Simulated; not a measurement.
# Li3Y2P3: one candidate of a structure search, part 2 of 2

Where does this trial cell of Li3Y2P3 go when cell and atoms are let free?

DFT PBE, scalar-relativistic, plane waves, PAW.

## (4) Full relaxation

The end of the coarse run is made exact in the group found at a tolerance of 0.06 Å and reduced to its primitive cell.

input.yaml

```yaml
crystal:
  lattice:
    - [5.44346601, 0.0, 0.0]
    - [0.0, 5.44346601, 0.0]
    - [0.0, 0.0, 5.44346601]
  atoms:
    - { symbol: Li, position: [0.5, 0.0, 0.0] }
    - { symbol: Li, position: [0.0, 0.5, 0.0] }
    - { symbol: Li, position: [0.0, 0.0, 0.5] }
    - { symbol: "Y", position: [0.0, 0.0, 0.0] }
    - { symbol: "Y", position: [0.5, 0.5, 0.5] }
    - { symbol: P, position: [0.0, 0.5, 0.5] }
    - { symbol: P, position: [0.5, 0.0, 0.5] }
    - { symbol: P, position: [0.5, 0.5, 0.0] }
basis:
  ecutwfc: 420
kpoints:
  mp_grid: { grid: [8, 8, 8] }
hamiltonian:
  xc: pbe
scf:
  occupations: { method: gaussian, width: 0.1 }
output:
  forces: true
  stress: true
  eigenvalues: true
relax:
  adjacent_minimum: "off"
  f_tol: 0.01
  max_steps: 80
  cell: { stress_tol: 0.05 }
```

Command:

```console
$ dft run input.yaml --threads 1 --pin off --max-ram 2048MiB --backend cpu --events-out ev --progress --plain --runs-dir out
```

Standard output, cut to the lines that bear on the results:

```text
Warning: RAYON_NUM_THREADS=1 ignored (pool sized by the plan → 1); use --threads N
[...]
Pseudopotentials: kind: paw
Pseudopotential: Li, paw, valence charge 3, recommended cutoff 420 eV (normal), Li.paw
Pseudopotential: Y, paw, valence charge 11, recommended cutoff 420 eV (normal), Y.paw
Pseudopotential: P, paw, valence charge 5, recommended cutoff 420 eV (normal), P.paw
Functional definition: PBE
[...]
Crystal: 8 atoms, lattice volume = 161.297 Å³
Basis set: ecut = 420 eV, 3119 PW (Γ), exchange–correlation on 80×80×80 points (8 copies of the dense FFT grid, shifted against one another)
Bands: 31, of which v1, the nominal top of the filled ones, is band 23 counted from 1 (22 counted from 0)
Symmetry: 48 space group operations
Space group: Pm-3m (ITA 221), of the structure as read, at distance tolerance 5.4e-5 Å
k-points: 35 of 512
[...]
--- Band table (eV; the first three rows and the last of 35) ---
[...]
--- Relaxed structure (2 steps of the walk, 2 accepted, 1 SCFs on fresh bases) ---
  F+E_penalty+E_count = -10580.20136498 eV   max|allowed force component| = 3.001e-30 eV/Å   (the final SCF, on the basis selected at the relaxed cell)
  cell:  # Å, volume = 160.9708 Å³
    - [5.439792788246641, -9.62964972193618e-35, 0.0]
    - [-1.1234591342258874e-34, 5.439792788246641, 0.0]
    - [-1.6049416203226965e-35, 0.0, 5.439792788246641]
  atoms:
    - { symbol: Li, position: [0.5, -5.5282159061466354e-36, 5.159668179070193e-36] }
    - { symbol: Li, position: [1.9164481807975003e-35, 0.5, -7.370954541528846e-37] }
    - { symbol: Li, position: [-2.506124544119808e-35, 6.265311360299521e-36, 0.5] }
    - { symbol: Y, position: [-9.287402722326348e-35, -8.476597722758174e-36, -3.6854772707644234e-36] }
    - { symbol: Y, position: [0.5, 0.5, 0.5] }
    - { symbol: P, position: [6.339020905714808e-35, 0.5, 0.5] }
    - { symbol: P, position: [0.5, 6.265311360299521e-36, 0.5] }
    - { symbol: P, position: [0.5, 0.5, -3.6854772707644234e-36] }
```

Run time: 80 s. Hardware: 1 thread of Arm Neoverse N1, shared host; peak memory 0.54 GiB.

Step by step:

| step | energy from step 1 (eV/cell) | largest force component (eV/Å) | pressure (GPa) | volume (Å³) |
| --- | --- | --- | --- | --- |
| 1 | 0.0000 | 0.0000 | -0.06 | 161.30 |
| 2 | 0.0000 | 0.0000 | 0.04 | 160.97 |
| 3 | 0.0000 | 0.0000 | 0.04 | 160.97 |

Step 1 is the start. Step 3 repeats the geometry before it on a plane-wave basis chosen anew for that cell, so its energy need not be comparable with the rows above.

|  | before | after | change |
| --- | --- | --- | --- |
| a (Å) | 5.443 | 5.440 | -0.1 % |
| b (Å) | 5.443 | 5.440 | -0.1 % |
| c (Å) | 5.443 | 5.440 | -0.1 % |
| volume (Å³/atom) | 20.16 | 20.12 | -0.2 % |
| shortest distance (Å) | 2.722 | 2.720 | -0.1 % |
| space group (0.01 Å) | Pm-3m | Pm-3m | same |

The run keeps the 48 symmetry operations of the start, so it could not have lowered the symmetry.

## (5) Outcome

The summary covers parts 1 to 2. Changes of volume or cell count from the first structure of part 1.

```
                              quantity                                                                      value
symmetry at the end (tolerance 0.05 Å)                                                space group Pm-3m (No. 221)
                     conventional cell  a = 5.440 Å, b = 5.440 Å, c = 5.440 Å, α = 90.00°, β = 90.00°, γ = 90.00°
                                volume                                                              20.12 Å³/atom
     energy over the elements, black P                                                              -0.22 eV/atom
                       gap on the mesh                                                               none (metal)
```

In words: The space group Pm-3m (No. 221) is kept, and the volume per atom grows by 9.0 % from the first guess. It lies below the elements, which doesn't yet make it stable: competing phases were not computed in this session. No finished test with a distortion of lower symmetry is shown, so the end may be a saddle point.
